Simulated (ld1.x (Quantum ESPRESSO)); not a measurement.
# Cadmium: generating and testing an RRKJ potential

Task: generate the file, and judge it by its errors in other configurations, its logarithmic derivatives, its ghosts and its cutoff.

The numbers are computed with ld1.x (Quantum ESPRESSO) 7.5 (PBE, scalar-relativistic, spin-unpolarised reference atom).

## 1. The design

The settings as typed:

| Property | Result |
| --- | --- |
| element | cadmium (Cd, Z = 48) |
| type | norm-conserving RRKJ (Kleinman–Bylander form) |
| frozen core | [Ar] 3d10 |
| valence charge | 20 |
| reference configuration | 4s2 4p6 4d10 5s1 5p0 (charge +1) |
| partial waves | 4p (bound): rc 1.35 bohr; 4d (bound): rc 1.65 bohr; 4s (bound): rc 1.05 bohr |
| occupied shells without a wave | 5s |
| local potential | the s channel |
| core correction | a·sin(br)/r model core inside 0.90 bohr |

## 2. Generating the potential

Input file Cd.in:

```
 &input
   title='Cd', zed=48., rel=1, dft='PBE', iswitch=3,
   config='[Kr] 4d10 5s1 5p0',
   nld=3, rlderiv=1.80, eminld=-10.0, emaxld=5.0, deld=0.04
 /
 &inputp
   pseudotype=2, tm=.false., rho0=0.02, lloc=0,
   nlcc=.true., rcore=0.90,
   file_pseudopw='Cd.UPF', file_wfcaegen='ae.wfc', file_wfcncgen='nc.wfc', file_beta='beta', file_chi='chi'
 /
3
4P  2  1   6.00   0.00  1.35  1.35  0.0
4D  3  2  10.00   0.00  1.65  1.65  0.0
4S  1  0   2.00   0.00  1.05  1.05  0.0
 &test
   configts(1)='4s2 4p6 4d10 5s1 5p0'
 /
```

Run with:

```console
$ ld1.x < Cd.in > Cd.out
```

What the program wrote to Cd.out (without the banner and most projector matrices):

```text
     Program LD1 v.7.5
     --------------------------- All-electron run ----------------------------

     Cd
     scalar relativistic calculation

     atomic number is 48.00
     dft =PBE   lsd =0 sic =0 latt =0  beta=0.20 tr2=1.0E-14
     Exchange-correlation= PBE
                           (   1   4   3   4   0   0   0)
     mesh =1239 r(mesh) =  99.86297 a.u. xmin = -7.00 dx = 0.01250
     1 Ry =  13.60569312 eV, c = 137.03599908

     n l     nl                  e(Ry)          e(Ha)          e(eV)
     1 0     1S 1( 2.00)     -1950.2585      -975.1292    -26534.6180
     2 0     2S 1( 2.00)      -290.0848      -145.0424     -3946.8042
     2 1     2P 1( 6.00)      -260.3516      -130.1758     -3542.2635
     3 0     3S 1( 2.00)       -54.5908       -27.2954      -742.7459
     3 1     3P 1( 6.00)       -44.8376       -22.4188      -610.0466
     4 0     4S 1( 2.00)        -8.4343        -4.2171      -114.7540
     4 1     4P 1( 6.00)        -5.5727        -2.7863       -75.8198
     3 2     3D 1(10.00)       -29.5763       -14.7882      -402.4063
     4 2     4D 1(10.00)        -1.5075        -0.7537       -20.5100
     5 0     5S 1( 1.00)        -0.9597        -0.4799       -13.0579
     5 1     5P 1( 0.00)        -0.5420        -0.2710        -7.3746

     final scf error:  2.3E-15 reached in  28 iterations

     Etot =  -11188.632128 Ry,   -5594.316064 Ha, -152229.095197 eV

     Ekin =   11642.799731 Ry,    5821.399866 Ha,  158408.360234 eV
     Encl =  -27022.639846 Ry,  -13511.319923 Ha, -367661.745121 eV
     Eh   =    4499.395803 Ry,    2249.697901 Ha,   61217.398530 eV
     Exc  =    -308.187815 Ry,    -154.093908 Ha,   -4193.108839 eV

     normalization and overlap integrals

     s(1S/1S) =  1.000000  <r> =   0.0304  <r2> =    0.0012  r(max) =   0.0196
     s(2S/2S) =  1.000000  <r> =   0.1317  <r2> =    0.0204  r(max) =   0.1112
     s(2P/2P) =  1.000000  <r> =   0.1149  <r2> =    0.0161  r(max) =   0.0888
     s(3S/3S) =  1.000000  <r> =   0.3583  <r2> =    0.1468  r(max) =   0.3259
     s(3P/3P) =  1.000000  <r> =   0.3571  <r2> =    0.1480  r(max) =   0.3178
     s(4S/4S) =  1.000000  <r> =   0.8794  <r2> =    0.8761  r(max) =   0.7916
     s(4P/4P) =  1.000000  <r> =   0.9603  <r2> =    1.0567  r(max) =   0.8427
     s(3D/3D) =  1.000000  <r> =   0.3347  <r2> =    0.1333  r(max) =   0.2668
     s(4D/4D) =  1.000000  <r> =   1.2720  <r2> =    1.9586  r(max) =   0.9790
     s(5S/5S) =  1.000000  <r> =   2.6503  <r2> =    8.0032  r(max) =   2.2340
     s(5P/5P) =  1.000000  <r> =   3.4559  <r2> =   13.7146  r(max) =   2.8329

     ------------------------ End of All-electron run ------------------------

     --------------------- Generating NC pseudopotential ---------------------

      Generating local pot.: lloc=0, matching radius rcloc =   1.0500

      Computing core charge for nlcc:

       r > 0.91 : true rho core
       r < 0.91 : rho core = a sin(br)/r    a=   1.77  b=   3.15

      Integrated core pseudo-charge :   1.54

      Wfc   4P  rcut= 1.355  Estimated cut-off energy=       99.35 Ry
      This function has    0 nodes for 0 < r <    1.355

      Wfc   4D  rcut= 1.655  Estimated cut-off energy=       86.02 Ry
      This function has    0 nodes for 0 < r <    1.655

     ------------------- End of pseudopotential generation -------------------

     [... the all-electron block is printed once more ...]


     Computing logarithmic derivative in   1.79511
     Computing logarithmic derivative in   1.79511
     Computing the partial wave expansion
       no projector for channel:   0
     R is outside the sphere for l=    1 j= 0.00
     R is outside the sphere for l=    2 j= 0.00

     ---------------------- Testing the pseudopotential ----------------------

     Cd
     scalar relativistic calculation

     atomic number is 48.00   valence charge is 20.00
     dft =PBE   lsd =0 sic =0 latt =0  beta=0.20 tr2=1.0E-14
     mesh =1239 r(mesh) =  99.86297 xmin = -7.00 dx = 0.01250

     n l     nl             e AE (Ry)        e PS (Ry)    De AE-PS (Ry)
     1 0     4S   1( 2.00)       -8.43427       -8.43436        0.00009
     2 1     4P   1( 6.00)       -5.57265       -5.57265        0.00000
     3 2     4D   1(10.00)       -1.50745       -1.50746        0.00000
     2 0     5S   1( 1.00)       -0.95974       -0.98024        0.02050  !
     3 1     5P   1( 0.00)       -0.54202       -0.55104        0.00902  !

     eps = 4.5E-15  iter = 18

     Etot =  -11188.632128 Ry,   -5594.316064 Ha, -152229.095197 eV
     Etotps =  -334.277492 Ry,    -167.138746 Ha,   -4548.076980 eV

     Ekin =     119.647924 Ry,      59.823962 Ha,    1627.892940 eV
     Encl =    -686.402100 Ry,    -343.201050 Ha,   -9338.976331 eV
     Ehrt =     275.481610 Ry,     137.740805 Ha,    3748.118244 eV
     Ecxc =     -32.014480 Ry,     -16.007240 Ha,    -435.579197 eV
     (Ecc =      -0.903877 Ry,      -0.451938 Ha,     -12.297868 eV)
     Epseu=     -10.990446 Ry,      -5.495223 Ha,    -149.532635 eV

     ---------------------- End of pseudopotential test ----------------------
```

Wall time 6.3 s (1 thread, shared host). (Generation and the later configuration tests together.)

All-electron and pseudo partial waves u(r) = r·R(r), from the program's wave files:

```tsv
r (bohr)	4p AE	4p PS	4s AE	4s PS
0.082	0.3869	0.0245	0.4508	0.0801
0.165	-0.2462	0.0972	-0.1257	0.1689
0.248	-0.6288	0.2123	-0.6717	0.2733
0.330	-0.4970	0.3583	-0.5587	0.3998
0.413	-0.0942	0.5260	-0.0828	0.5568
0.495	0.3462	0.6963	0.4356	0.7379
0.578	0.7166	0.8569	0.8509	0.9308
0.660	0.9700	0.9888	1.1101	1.0986
0.742	1.1138	1.0820	1.2310	1.2072
0.825	1.1675	1.1297	1.2451	1.2343
0.908	1.1540	1.1296	1.1866	1.1847
0.990	1.0969	1.0875	1.0870	1.0869
1.072	1.0142	1.0137	0.9678	0.9678
1.155	0.9177	0.9196	0.8424	0.8424
1.238	0.8176	0.8185	0.7214	0.7214
1.320	0.7210	0.7210	0.6113	0.6113
1.402	0.6300	0.6300	0.5131	0.5131
1.485	0.5456	0.5456	0.4265	0.4265
1.568	0.4697	0.4697	0.3522	0.3522
1.650	0.4031	0.4031	0.2900	0.2900
1.733	0.3440	0.3440	0.2372	0.2372
1.815	0.2932	0.2932	0.1939	0.1939
1.898	0.2487	0.2487	0.1575	0.1575
1.980	0.2109	0.2109	0.1280	0.1280
2.062	0.1785	0.1785	0.1038	0.1038
2.145	0.1504	0.1504	0.0837	0.0837
```

(Part 1 of 2 ends here.)
